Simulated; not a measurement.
**Ga₂HCl (triplet): geometry optimisation**

Program: an electronic-structure code, Gaussian basis. Level of theory: UKS PBE0/def2-TZVP. These are calculated values, not measurements.

### 1 The system as given

4 atoms, charge 0, spin multiplicity 3.

Atoms are counted from 1 here; the program's logs count them from 0.

Bond lengths: Cl1–Ga2 2.167 Å, Ga2–Ga3 2.624 Å, Ga2–H4 1.852 Å. Angles: Cl1–Ga2–Ga3 154.6°, Cl1–Ga2–H4 130.7°, Ga3–Ga2–H4 74.6°.

Coordinates:

```xyz
4
ClGa2H
Cl   -2.6807   -0.4152   -0.0023
Ga   -0.6205    0.2575    0.0006
Ga    1.9823   -0.0748    0.0004
H     0.0926    1.9667    0.0064
```

The start was built by rule and, where that kept it together, relaxed with GFN2-xTB. Sticks and bond lists go by distance. No spin-orbit coupling is included. 

### 2 Relaxation

File in.yaml:

```yaml
crystal:
  periodic: [false, false, false]
  atoms:
    - {symbol: Cl, position_ang: [-2.680746, -0.415170, -0.002260]}
    - {symbol: Ga, position_ang: [-0.620486, 0.257493, 0.000624]}
    - {symbol: Ga, position_ang: [1.982264, -0.074817, 0.000432]}
    - {symbol: H, position_ang: [0.092551, 1.966688, 0.006414]}
basis:
  gaussian: {orbitals: def2-TZVP}
magnetization: {spin_polarized: true, initial_magnetization: 2}
hamiltonian: {xc: pbe0}
relax: {f_tol: 0.004, max_steps: 80}
```

On the command line:

```console
$ dft run in.yaml --threads 1 --pin off --events-out ev --progress --plain --max-ram 2176MiB
```

**Question.** How long does this run take on 1 thread of Intel Xeon Platinum 8488C, shared host, and how much memory does it need?

About 88 s, with a peak of 0.45 GiB.
